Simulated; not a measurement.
# LiBeB: a trial structure relaxed

Where does LiBeB go from the start given, random cell without symmetry?

Method: DFT PBEsol, scalar-relativistic, plane waves, PAW.

### 1 The starting structure

Symmetry: P1, No. 1, triclinic system. Conventional cell: a = 3.636 Å, b = 4.989 Å, c = 5.053 Å, α = 118.39°, β = 96.18°, γ = 105.49°. Li (site symmetry 1) is surrounded by 2 Li at 1.91 to 2.04 Å and 3 B at 2.08 to 2.48 Å and 3 Be at 2.15 to 2.61 Å. Li (site symmetry 1) has 1 B at 1.85 Å and 2 Li at 1.91 to 2.04 Å in its first shell of neighbours. Around Be (site symmetry 1) lie 1 B at 1.68 Å and 1 Be at 1.76 Å. Be (site symmetry 1) has 3 B at 1.53 to 2.22 Å and 1 Be at 1.76 Å and 1 Li at 2.15 Å in its first shell of neighbours. B (site symmetry 1) is surrounded by 1 Be at 1.53 Å and 1 B at 1.72 Å and 1 Li at 2.08 Å. B (site symmetry 1) is surrounded by 3 Be at 1.68 to 2.22 Å and 1 B at 1.72 Å and 3 Li at 1.85 to 2.48 Å.

As a file:

```xyz
6
Lattice="5.1020 0.0000 0.0000 -1.2543 3.4131 0.0000 -1.5805 -2.0002 4.2889" Properties=species:S:1:pos:R:3 pbc="T T T"
Li    3.2774   -0.8682    3.1421
Li    2.3214    0.7971    3.8431
Be    1.0735    2.2992    0.7258
Be    0.0826    0.1077    3.3703
B    -0.7689    0.6682    2.2290
B    -1.0102    1.3436    3.7965
```

### 2 Rough relaxation on the coarse mesh

File input.yaml:

```yaml
crystal:
  lattice:
    - [5.1019912164, 0.0, 0.0]
    - [-1.2542545623, 3.4131130657, 0.0]
    - [-1.5804992402, -2.0001956773, 4.2888873107]
  atoms:
    - { symbol: Li, position: [0.9123447486, 0.1749735566, 0.7326090927] }
    - { symbol: Li, position: [0.9191010377, 0.7586620755, 0.8960714495] }
    - { symbol: Be, position: [0.4528027201, 0.7727995981, 0.1692219652] }
    - { symbol: Be, position: [0.3805780769, 0.4920710467, 0.7858101731] }
    - { symbol: B, position: [0.1332830997, 0.5003399487, 0.5197084073] }
    - { symbol: B, position: [0.3005225482, 0.912411959, 0.8852012293] }
basis:
  ecutwfc: 420
kpoints:
  mp_grid: { grid: [4, 6, 4] }
hamiltonian:
  xc: pbesol
scf:
  occupations: { method: gaussian, width: 0.1 }
  lower_state_search: "off"
output:
  forces: true
  stress: true
  eigenvalues: true
relax:
  adjacent_minimum: "off"
  f_tol: 0.04
  max_steps: 70
  cell: { stress_tol: 0.4 }
```

Run with:

```sh
dft run input.yaml --threads 1 --pin off --max-ram 2560MiB --backend cpu --events-out ev --progress --plain --runs-dir out
```

Log:

```text
Warning: RAYON_NUM_THREADS=1 ignored (pool sized by the plan → 1); use --threads N
Engine: dft, aarch64-unknown-linux-gnu
Pseudopotentials: kind: paw
Pseudopotential: Li, paw, valence charge 3, recommended cutoff 420 eV (normal), Li.paw
Pseudopotential: Be, paw, valence charge 2, recommended cutoff 420 eV (normal), Be.paw
Pseudopotential: B, paw, valence charge 3, recommended cutoff 420 eV (normal), B.paw
Functional definition: PBEsol
  exchange = pbesol_x
  correlation = pbesol_c
Crystal: 6 atoms, lattice volume = 74.685 Å³
Basis set: ecut = 420 eV, 1461 PW (Γ), exchange–correlation on 72×50×72 points (8 copies of the dense FFT grid, shifted against one another)
Bands: 14, of which v1, the nominal top of the filled ones, is band 8 counted from 1 (7 counted from 0)
Symmetry: 1 space group operations
Space group: P1 (ITA 1), of the structure as read, at distance tolerance 4.2e-5 Å
k-points: 52 of 96 (time reversal used)
Non-local potential: Li, projectors of the file, l = 0: 3, l = 1: 2, l = 2: 1
Non-local potential: Be, projectors of the file, l = 0: 2, l = 1: 2, l = 2: 1
Non-local potential: B, projectors of the file, l = 0: 2, l = 1: 2, l = 2: 1
PAW form: soft (Blöchl's): semilocal exchange-correlation on the pseudo side does not see the compensation charge
PAW frozen core: Be, regenerated for the run's functional, and the local potential with it (the file was generated under x = pbe(κ = 0.804, μ = 0.2195149727645171), c = pbe(β = 0.06672455060314922))
PAW frozen core: B, regenerated for the run's functional, and the local potential with it (the file was generated under x = pbe(κ = 0.804, μ = 0.2195149727645171), c = pbe(β = 0.06672455060314922))
PAW one-centre angular grid: Li, 110 points (default); XC on 64 Gauss nodes
PAW one-centre angular grid: Be, 110 points (default); XC on 64 Gauss nodes
PAW one-centre angular grid: B, 110 points (default); XC on 64 Gauss nodes
Initial density: superposition of atomic densities (neutral atoms: chi_scale 0, normalization atom), corrected by the library's trained network
Initial wavefunctions: pseudopotential atomic-orbital guess
Functional: x = pbesol(κ = 0.804, μ = 0.12345679012345678), c = pbesol(β = 0.046)
SCF iter   1: F=—  HF=-883.557135 eV  |F-HF|=—  |Δ(HF+E_count)|=         —  Δρ=7.85e-3  dr2=7.40e-2  ethr=1.77e-3  ⟨swp⟩=6.7  Hψ=4813  notcnv=0
preconditioner: auto → Kerker (q_TF=auto, 2.110 Å⁻¹)  [metal: Δε(μ)=0.026 eV  Ē_g=7.091 eV  σ=0.100 eV  W_gap=0.14  n_scr=12 (ndim 8)  ℏωp=14.9 eV  f_vac=0.000  D(μ)=2.71/eV (n_scr^D=18)]
SCF iter   2: F=—  HF=-883.541679 eV  |F-HF|=—  |Δ(HF+E_count)|=   1.55e-2  Δρ=4.03e-3  dr2=1.55e-2  ethr=4.63e-4  ⟨swp⟩=1.0  Hψ=1144  notcnv=0
SCF iter   3: F=—  HF=-883.538230 eV  |F-HF|=—  |Δ(HF+E_count)|=   3.45e-3  Δρ=1.28e-3  dr2=2.40e-3  ethr=9.69e-5  ⟨swp⟩=2.0  Hψ=967  notcnv=0
SCF iter   4: F=—  HF=-883.537920 eV  |F-HF|=—  |Δ(HF+E_count)|=   3.10e-4  Δρ=4.52e-4  dr2=3.42e-4  ethr=1.50e-5  ⟨swp⟩=1.0  Hψ=669  notcnv=0
SCF iter   5: F=—  HF=-883.537877 eV  |F-HF|=—  |Δ(HF+E_count)|=   4.33e-5  Δρ=1.27e-4  dr2=2.31e-5  ethr=2.14e-6  ⟨swp⟩=2.2  Hψ=941  notcnv=0
SCF iter   6: F=—  HF=-883.537878 eV  |F-HF|=—  |Δ(HF+E_count)|=   1.07e-6  Δρ=4.37e-5  dr2=2.49e-6  ethr=1.44e-7  ⟨swp⟩=1.0  Hψ=677  notcnv=0  defer=2
SCF iter   7: F=—  HF=-883.537878 eV  |F-HF|=—  |Δ(HF+E_count)|=   5.33e-8  Δρ=9.79e-6  dr2=1.08e-7  ethr=1.56e-8  ⟨swp⟩=2.0  Hψ=933  notcnv=0  defer=2
SCF iter   8: F=-883.537878 eV  HF=-883.537878 eV  |F-HF|=1.83e-9  |Δ(HF+E_count)|=   1.55e-9  Δρ=2.42e-6  dr2=7.03e-9  ethr=6.25e-10  ⟨swp⟩=8.2  Hψ=2979  notcnv=0
SCF 1 converged in 8 iterations: F = -883.537878 eV  dr2 = 7.03e-9
relax step   1: F+E_penalty+E_count = -883.53787762 eV  Δ(F+E_penalty+E_count) = +0.000e0 eV  max|allowed force component| = 4.642e0 eV/Å  Δτ_max = 0.0000 Å  P = +10.405 GPa  Ω = 74.685 Å³  (8 SCF iters, dr2 threshold 1.00e-7 eV, accepted)
Crystal: 6 atoms, lattice volume = 70.134 Å³
Basis set: ecut = 420 eV, 1371 PW (Γ), exchange–correlation on 72×50×72 points (8 copies of the dense FFT grid, shifted against one another)
Initial density: handed on by an earlier stage of this run
Initial wavefunctions: those handed on with the density
iter 1 solved again at ethr=2.17e-3 eV; its pass at ethr=3.10e-3 eV (dr2=3.47e-1 eV) is discarded
SCF iter   1: F=—  HF=-886.155014 eV  |F-HF|=—  |Δ(HF+E_count)|=         —  Δρ=1.85e-2  dr2=3.47e-1  ethr=2.17e-3  ⟨swp⟩=1.0  Hψ=5305  notcnv=0
preconditioner: auto → Kerker (q_TF=auto, 2.133 Å⁻¹)  [metal: Δε(μ)=0.032 eV  Ē_g=7.393 eV  σ=0.100 eV  W_gap=0.18  n_scr=12 (ndim 8)  ℏωp=15.4 eV  f_vac=0.000  D(μ)=2.22/eV (n_scr^D=14)]
SCF iter   2: F=—  HF=-886.074932 eV  |F-HF|=—  |Δ(HF+E_count)|=   8.01e-2  Δρ=9.56e-3  dr2=9.53e-2  ethr=2.17e-3  ⟨swp⟩=1.3  Hψ=743  notcnv=0
SCF iter   3: F=—  HF=-886.045022 eV  |F-HF|=—  |Δ(HF+E_count)|=   2.99e-2  Δρ=1.58e-3  dr2=3.08e-3  ethr=5.96e-4  ⟨swp⟩=2.4  Hψ=1279  notcnv=0
SCF iter   4: F=—  HF=-886.044376 eV  |F-HF|=—  |Δ(HF+E_count)|=   6.46e-4  Δρ=6.19e-4  dr2=4.92e-4  ethr=1.92e-5  ⟨swp⟩=2.3  Hψ=1063  notcnv=0
SCF iter   5: F=—  HF=-886.044257 eV  |F-HF|=—  |Δ(HF+E_count)|=   1.19e-4  Δρ=1.22e-4  dr2=2.34e-5  ethr=3.08e-6  ⟨swp⟩=1.8  Hψ=929  notcnv=0
SCF iter   6: F=—  HF=-886.044253 eV  |F-HF|=—  |Δ(HF+E_count)|=   3.85e-6  Δρ=3.58e-5  dr2=1.51e-6  ethr=1.46e-7  ⟨swp⟩=2.0  Hψ=1023  notcnv=0
SCF iter   7: F=-886.044253 eV  HF=-886.044253 eV  |F-HF|=3.78e-8  |Δ(HF+E_count)|=   1.98e-7  Δρ=9.13e-6  dr2=1.01e-7  ethr=3.75e-9  ⟨swp⟩=5.2  Hψ=3344  notcnv=0
SCF 2 converged in 7 iterations: F = -886.044253 eV  dr2 = 1.01e-7
relax step   2: F+E_penalty+E_count = -886.04425296 eV  Δ(F+E_penalty+E_count) = -2.506e0 eV  max|allowed force component| = 3.018e0 eV/Å  Δτ_max = 0.1946 Å  P = +2.822 GPa  Ω = 70.134 Å³  energy of the carried Pulay correction = +1.862e-3 eV  (7 SCF iters, dr2 threshold 6.00e-7 eV, accepted)
Crystal: 6 atoms, lattice volume = 67.215 Å³
Basis set: ecut = 420 eV, 1309 PW (Γ), exchange–correlation on 72×50×72 points (8 copies of the dense FFT grid, shifted against one another)
iter 1 solved again at ethr=1.85e-3 eV; its pass at ethr=3.10e-3 eV (dr2=2.96e-1 eV) is discarded
SCF iter   1: F=—  HF=-887.994577 eV  |F-HF|=—  |Δ(HF+E_count)|=         —  Δρ=1.64e-2  dr2=2.97e-1  ethr=1.85e-3  ⟨swp⟩=1.0  Hψ=5231  notcnv=0
preconditioner: auto → Kerker (q_TF=auto, 2.148 Å⁻¹)  [metal: Δε(μ)=0.059 eV  Ē_g=7.785 eV  σ=0.100 eV  W_gap=0.31  n_scr=10 (ndim 8)  ℏωp=15.7 eV  f_vac=0.000  D(μ)=1.72/eV (n_scr^D=10)]
SCF iter   2: F=—  HF=-887.925020 eV  |F-HF|=—  |Δ(HF+E_count)|=   6.96e-2  Δρ=8.58e-3  dr2=8.23e-2  ethr=1.85e-3  ⟨swp⟩=1.1  Hψ=734  notcnv=0
SCF iter   3: F=—  HF=-887.897266 eV  |F-HF|=—  |Δ(HF+E_count)|=   2.78e-2  Δρ=1.19e-3  dr2=2.01e-3  ethr=5.15e-4  ⟨swp⟩=2.2  Hψ=1272  notcnv=0
SCF iter   4: F=—  HF=-887.896802 eV  |F-HF|=—  |Δ(HF+E_count)|=   4.64e-4  Δρ=4.83e-4  dr2=2.53e-4  ethr=1.26e-5  ⟨swp⟩=2.3  Hψ=1034  notcnv=0
SCF iter   5: F=—  HF=-887.896742 eV  |F-HF|=—  |Δ(HF+E_count)|=   5.92e-5  Δρ=7.82e-5  dr2=7.87e-6  ethr=1.58e-6  ⟨swp⟩=2.0  Hψ=988  notcnv=0
SCF iter   6: F=-887.896741 eV  HF=-887.896741 eV  |F-HF|=1.63e-7  |Δ(HF+E_count)|=   1.29e-6  Δρ=1.81e-5  dr2=3.98e-7  ethr=3.75e-9  ⟨swp⟩=6.3  Hψ=3720  notcnv=0
SCF 3 converged in 6 iterations: F = -887.896741 eV  dr2 = 3.98e-7
relax step   3: F+E_penalty+E_count = -887.89674095 eV  Δ(F+E_penalty+E_count) = -1.852e0 eV  max|allowed force component| = 2.298e0 eV/Å  Δτ_max = 0.1950 Å  P = -2.697 GPa  Ω = 67.215 Å³  energy of the carried Pulay correction = +3.118e-3 eV  (6 SCF iters, dr2 threshold 6.00e-7 eV, accepted)
[... from here on, the SCF cycles and remarks between the steps are left out ...]
relax step   4: F+E_penalty+E_count = -889.20130609 eV  Δ(F+E_penalty+E_count) = -1.305e0 eV  max|allowed force component| = 1.946e0 eV/Å  Δτ_max = 0.1951 Å  P = -4.404 GPa  Ω = 64.423 Å³  energy of the carried Pulay correction = +4.370e-3 eV  (6 SCF iters, dr2 threshold 6.00e-7 eV, accepted)
relax step   5: F+E_penalty+E_count = -890.11168556 eV  Δ(F+E_penalty+E_count) = -9.104e-1 eV  max|allowed force component| = 1.332e0 eV/Å  Δτ_max = 0.1916 Å  P = -3.060 GPa  Ω = 61.749 Å³  energy of the carried Pulay correction = +5.617e-3 eV  (7 SCF iters, dr2 threshold 6.00e-7 eV, accepted)
relax step   6: F+E_penalty+E_count = -890.74473005 eV  Δ(F+E_penalty+E_count) = -6.330e-1 eV  max|allowed force component| = 9.405e-1 eV/Å  Δτ_max = 0.2000 Å  P = -1.885 GPa  Ω = 60.858 Å³  energy of the carried Pulay correction = +6.043e-3 eV  (6 SCF iters, dr2 threshold 6.00e-7 eV, accepted)
relax step   7: F+E_penalty+E_count = -891.11406522 eV  Δ(F+E_penalty+E_count) = -3.693e-1 eV  max|allowed force component| = 7.558e-1 eV/Å  Δτ_max = 0.1949 Å  P = +0.418 GPa  Ω = 60.122 Å³  energy of the carried Pulay correction = +6.400e-3 eV  (7 SCF iters, dr2 threshold 6.00e-7 eV, accepted)
relax step   8: F+E_penalty+E_count = -891.28274386 eV  Δ(F+E_penalty+E_count) = -1.687e-1 eV  max|allowed force component| = 5.300e-1 eV/Å  Δτ_max = 0.1853 Å  P = +2.108 GPa  Ω = 61.275 Å³  energy of the carried Pulay correction = +5.843e-3 eV  (7 SCF iters, dr2 threshold 6.00e-7 eV, accepted)
relax step   9: F+E_penalty+E_count = -891.30738290 eV  Δ(F+E_penalty+E_count) = -2.464e-2 eV  max|allowed force component| = 5.833e-1 eV/Å  Δτ_max = 0.0981 Å  P = -0.022 GPa  Ω = 63.070 Å³  energy of the carried Pulay correction = +4.995e-3 eV  (6 SCF iters, dr2 threshold 6.00e-7 eV, accepted)
relax step  10: F+E_penalty+E_count = -891.35142444 eV  Δ(F+E_penalty+E_count) = -4.404e-2 eV  max|allowed force component| = 2.936e-1 eV/Å  Δτ_max = 0.2000 Å  P = -0.085 GPa  Ω = 63.445 Å³  energy of the carried Pulay correction = +4.820e-3 eV  (6 SCF iters, dr2 threshold 6.00e-7 eV, accepted)
relax step  11: F+E_penalty+E_count = -891.38132314 eV  Δ(F+E_penalty+E_count) = -2.990e-2 eV  max|allowed force component| = 4.616e-1 eV/Å  Δτ_max = 0.1960 Å  P = -0.161 GPa  Ω = 63.873 Å³  energy of the carried Pulay correction = +4.622e-3 eV  (6 SCF iters, dr2 threshold 6.00e-7 eV, accepted)
relax step  12: F+E_penalty+E_count = -891.40017177 eV  Δ(F+E_penalty+E_count) = -1.885e-2 eV  max|allowed force component| = 3.159e-1 eV/Å  Δτ_max = 0.1963 Å  P = -0.450 GPa  Ω = 64.124 Å³  energy of the carried Pulay correction = +4.507e-3 eV  (6 SCF iters, dr2 threshold 6.00e-7 eV, accepted)
relax step  13: F+E_penalty+E_count = -891.43354835 eV  Δ(F+E_penalty+E_count) = -3.338e-2 eV  max|allowed force component| = 8.529e-2 eV/Å  Δτ_max = 0.1615 Å  P = +0.323 GPa  Ω = 63.375 Å³  energy of the carried Pulay correction = +4.853e-3 eV  (6 SCF iters, dr2 threshold 6.00e-7 eV, accepted)
relax step  14: F+E_penalty+E_count = -891.43936365 eV  Δ(F+E_penalty+E_count) = -5.815e-3 eV  max|allowed force component| = 3.739e-2 eV/Å  Δτ_max = 0.0528 Å  P = -0.046 GPa  Ω = 63.640 Å³  energy of the carried Pulay correction = +4.730e-3 eV  (5 SCF iters, dr2 threshold 6.00e-7 eV, accepted)
relax step  15: F+E_penalty+E_count = -891.43775486 eV  Δ(F+E_penalty+E_count) = +1.609e-3 eV  max|allowed force component| = 8.815e-2 eV/Å  Δτ_max = 0.0450 Å  P = -0.025 GPa  Ω = 63.700 Å³  energy of the carried Pulay correction = +4.702e-3 eV  (6 SCF iters, dr2 threshold 6.00e-7 eV, rejected (line search))
relax step  16: F+E_penalty+E_count = -891.44065369 eV  Δ(F+E_penalty+E_count) = -1.290e-3 eV  max|allowed force component| = 2.498e-2 eV/Å  Δτ_max = 0.0246 Å  P = +0.045 GPa  Ω = 63.615 Å³  energy of the carried Pulay correction = +4.742e-3 eV  (7 SCF iters, accepted)
relax step  17: F+E_penalty+E_count = -891.46329925 eV  Δ(F+E_penalty+E_count) = -2.265e-2 eV  max|allowed force component| = 2.380e-2 eV/Å  Δτ_max = 0.0000 Å  P = +0.312 GPa  Ω = 63.615 Å³  stress off target by 8.87e-1 GPa  SCF on the basis re-selected at this cell (its energy is not comparable with the rows above)  (5 SCF iters)
relax step  18: F+E_penalty+E_count = -891.46627765 eV  Δ(F+E_penalty+E_count) = -2.978e-3 eV  max|allowed force component| = 1.570e-2 eV/Å  Δτ_max = 0.0178 Å  P = +0.050 GPa  Ω = 63.847 Å³  energy of the carried Pulay correction = -1.172e-4 eV  (6 SCF iters, dr2 threshold 6.00e-7 eV, accepted)
iter 1 solved again at ethr=1.03e-6 eV; its pass at ethr=3.10e-3 eV (dr2=1.66e-4 eV) is discarded
SCF iter   1: F=—  HF=-891.466412 eV  |F-HF|=—  |Δ(HF+E_count)|=         —  Δρ=4.33e-5  dr2=5.68e-8  ethr=1.03e-6  ⟨swp⟩=2.5  Hψ=6079  notcnv=0
eigensolver tolerance schedule: the retry pair's looser diagonalisation over-reported the residual by 2911.60 of it (diagonalisation noise at 35.11 of the residual, at the tolerance the schedule requests for it); recorded, not acted on — ethr = c·dr2/N_el stays at c = 1.0e-1
preconditioner: auto → none  [insulator: Δε(μ)=0.137 eV  Ē_g=8.889 eV  σ=0.100 eV  W_gap=0.57  n_scr=10 (ndim 8)  ℏωp=16.1 eV  f_vac=0.000  D(μ)=0.90/eV (n_scr^D=4)  ε∞_Penn≈4.3]
SCF iter   2: F=—  HF=-891.466425 eV  |F-HF|=—  |Δ(HF+E_count)|=   1.28e-5  Δρ=2.18e-5  dr2=1.46e-8  ethr=3.55e-10  ⟨swp⟩=2.6  Hψ=1180  notcnv=0
iter 3 did not close the SCF: its close was put off for the readings that it lacked (scf_convergence_deferred on its scf_iter line)
SCF iter   3: F=-891.466425 eV  HF=-891.466425 eV  |F-HF|=6.80e-10  |Δ(HF+E_count)|=   2.33e-7  Δρ=1.44e-6  dr2=1.53e-9  ethr=9.11e-11  ⟨swp⟩=2.5  Hψ=1071  notcnv=0
iter 4 did not close the SCF: its close was put off for the readings that it lacked (scf_convergence_deferred on its scf_iter line)
SCF iter   4: F=-891.466425 eV  HF=-891.466425 eV  |F-HF|=3.37e-11  |Δ(HF+E_count)|=  8.12e-11  Δρ=3.14e-7  dr2=4.95e-11  ethr=9.56e-12  ⟨swp⟩=2.2  Hψ=943  notcnv=0
iter 5 did not close the SCF: its close was put off for the readings that it lacked (scf_convergence_deferred on its scf_iter line)
SCF iter   5: F=-891.466425 eV  HF=-891.466425 eV  |F-HF|=7.73e-12  |Δ(HF+E_count)|=  1.51e-11  Δρ=1.63e-7  dr2=1.29e-11  ethr=1.00e-12  ⟨swp⟩=1.0  Hψ=728  notcnv=0
SCF iter   6: F=-891.466425 eV  HF=-891.466425 eV  |F-HF|=2.27e-13  |Δ(HF+E_count)|=  3.52e-12  Δρ=1.53e-8  dr2=4.74e-14  ethr=1.00e-12  ⟨swp⟩=1.6  Hψ=1761  notcnv=0
SCF 19 converged in 6 iterations: F = -891.466425 eV  dr2 = 4.74e-14
relax step  19: F+E_penalty+E_count = -891.46642524 eV  Δ(F+E_penalty+E_count) = -1.476e-4 eV  max|allowed force component| = 1.569e-2 eV/Å  Δτ_max = 0.0000 Å  P = +0.053 GPa  Ω = 63.847 Å³  stress off target by 1.63e-1 GPa  SCF on the basis re-selected at this cell (its energy is not comparable with the rows above)  (6 SCF iters)
basis re-selected at this cell: Δ(F+E_penalty+E_count) = -1.476e-4 eV, ΔP = +0.003 GPa vs the last step (what re-selecting the basis moved, of the pressure what is left beyond the Pulay correction that the steps carried, after the strain that the cell walked since its last selection, with what the two solves' SCF thresholds leave and, on support functions, any second-order correction that the steps lacked; it is no measure of the basis error at this ecutwfc). This SCF's stress stands 1.63e-1 GPa from its target on what of the cell is left free (relax.cell.stress_tol is 4.00e-1 GPa) and its largest allowed force component is 1.57e-2 eV/Å (relax.f_tol is 4.00e-2 eV/Å): within both
SCF converged after 6 iterations
Free energy (F): -891.466425 eV
Harris-Foulkes:  -891.466425 eV  (|F-HF|=2.27e-13)
Internal energy: -891.461903 eV  (E = F + TS)
E sigma→0 (E₀):  -891.464164 eV
Entropy (-TS):   -0.004522 eV (-0.754 meV/atom)
Fermi energy:    4.511347 eV
--- Per-component energies (eV) ---
  E_band       = -162.445591
  E_kinetic    = 179.794586
  E_local      = -344.951664  (includes V_loc(G=0)·N_el)
  E_nonlocal   = -32.479320
  E_hartree    = 104.992485
  E_xc         = -122.711835
  E_vxc        = -143.078341  (∫ρ·V_xc dr)
  E_paw        = -304.848080  (= ΣΔE_a)
  E_vpaw       = -31.715834  (= ΣTr[D̂ρ^β])
  E_aug_tail   = 0.000013  (compensation charges beyond the density's cutoff)
  E_ewald      = -371.306573
  E_core_change = 0.048485  (= ΣΔE_core)
  E_smearing   = -0.004522  (= −TS)
  E_closure    = -0.000000  (closes the sum)
  Σ components = -891.466425   (vs F -891.466425, Δ=0.00e0)
--- Forces (eV/Å), atoms counted from 1 ---
  atom   1  Li    -0.00724635    -0.00050674    -0.00183893
  atom   2  Li     0.00853626    -0.00295323    -0.00216630
  atom   3  Be    -0.00516227     0.00481574    -0.00434056
  atom   4  Be     0.00223947    -0.00698509    -0.00998427
  atom   5  B      0.01569155     0.01384837     0.01188860
  atom   6  B     -0.01405879    -0.00821902     0.00644141
  max |Σ_I F_I| component: 1.34e-7 eV/Å
--- Stress (GPa, compression-positive) ---
        0.137853      -0.049624       0.043173
       -0.049623       0.014476       0.017186
        0.043176       0.017185       0.006938
  P = ⅓ Tr σ = 0.0531 GPa (0.531 kbar)
--- Band table (eV; the first three rows and the last of 52) ---
  k-point 0: bands = ["-40.7161", "-40.6484", "-6.0191", "-0.9877", "0.0962", "1.0340", "2.0393", "5.3220", "6.3583", "6.9383", "7.5770", "9.4113", "10.1879", "13.0769"]
  k-point 1: bands = ["-40.7137", "-40.6508", "-5.8761", "-2.2138", "1.0647", "1.7659", "1.8604", "4.8449", "6.7014", "7.1657", "8.3551", "9.1667", "10.0810", "11.9374"]
  k-point 2: bands = ["-40.7111", "-40.6535", "-5.6995", "-2.9057", "1.1734", "1.7052", "3.0032", "4.4238", "6.8318", "8.0266", "8.4481", "8.6863", "10.2085", "10.8672"]
  k-point 51: bands = ["-40.7096", "-40.6488", "-4.8985", "-1.7598", "0.0528", "0.8546", "2.7895", "2.8932", "6.4675", "7.0721", "7.8205", "8.8057", "9.3627", "10.6343"]
--- Relaxed structure (17 steps of the walk, 16 accepted, 2 SCFs on fresh bases) ---
  F+E_penalty+E_count = -891.46642524 eV   max|allowed force component| = 1.569e-2 eV/Å   (the final SCF, on the basis selected at the relaxed cell)
  cell:  # Å, volume = 63.8467 Å³
    - [5.251343142451861, -0.5984065905305949, 0.7243703051528526]
    - [-1.691290729710953, 2.789603340750188, -0.44142951212848597]
    - [-0.7832375226684961, -1.6941394522500732, 4.716735888871069]
  atoms:
    - { symbol: Li, position: [0.8162535267508457, 0.31037987044760074, 0.6409880158159484] }
    - { symbol: Li, position: [0.9423138941062489, 0.706096150934726, 1.1925596796438762] }
    - { symbol: Be, position: [0.3628441522824525, 0.5906235502990422, 0.1201362752376918] }
    - { symbol: Be, position: [0.3372500446886034, 0.34989822113124974, 0.6855438201985066] }
    - { symbol: B, position: [0.2872310752980186, 0.7040395467900176, 0.49617664027432373] }
    - { symbol: B, position: [0.35273953807383035, 0.9502208449973635, 0.8532178859296531] }
```

Run time: 2.4 min. Hardware: 1 thread of Arm Neoverse V2, shared host; peak memory 0.38 GiB.

Relaxation path:

| step | E - E(step 1) (eV/cell) | largest force component (eV/Å) | pressure (GPa) | volume (Å³) |
| --- | --- | --- | --- | --- |
| 1 | 0.0000 | 4.6424 | 10.41 | 74.69 |
| 2 | -2.5064 | 3.0181 | 2.82 | 70.13 |
| 3 | -4.3589 | 2.2980 | -2.70 | 67.22 |
| 4 | -5.6634 | 1.9459 | -4.40 | 64.42 |
| 5 | -6.5738 | 1.3317 | -3.06 | 61.75 |
| 6 | -7.2069 | 0.9405 | -1.88 | 60.86 |
| 7 | -7.5762 | 0.7558 | 0.42 | 60.12 |
| 8 | -7.7449 | 0.5300 | 2.11 | 61.28 |
| 9 | -7.7695 | 0.5833 | -0.02 | 63.07 |
| 10 | -7.8135 | 0.2936 | -0.09 | 63.45 |
| 11 | -7.8434 | 0.4616 | -0.16 | 63.87 |
| 12 | -7.8623 | 0.3159 | -0.45 | 64.12 |
| 13 | -7.8957 | 0.0853 | 0.32 | 63.38 |
| 14 | -7.9015 | 0.0374 | -0.05 | 63.64 |
| 15 | -7.8999 | 0.0881 | -0.03 | 63.70 |
| 16 | -7.9028 | 0.0250 | 0.04 | 63.61 |
| 17 | -7.9254 | 0.0238 | 0.31 | 63.61 |
| 18 | -7.9284 | 0.0157 | 0.05 | 63.85 |
| 19 | -7.9285 | 0.0157 | 0.05 | 63.85 |

Step 1 is the start. Steps 17, 19 each repeat the geometry before them on a plane-wave basis chosen anew, so the energy can jump there without any move. Step 15 was tried and not accepted.

|  | before | after | change |
| --- | --- | --- | --- |
| a (Å) | 5.102 | 5.335 | +4.6 % |
| b (Å) | 3.636 | 3.292 | -9.5 % |
| c (Å) | 4.989 | 5.073 | +1.7 % |
| α (°) | 105.49 | 109.17 | +3.5 % |
| β (°) | 108.47 | 89.33 | -17.6 % |
| γ (°) | 110.18 | 128.24 | +16.4 % |
| volume (Å³/atom) | 12.45 | 10.64 | -14.5 % |
| shortest distance (Å) | 1.530 | 1.661 | +8.6 % |
| space group (0.01 Å) | P1 | P1 | same |

[end of part 1 of 2]
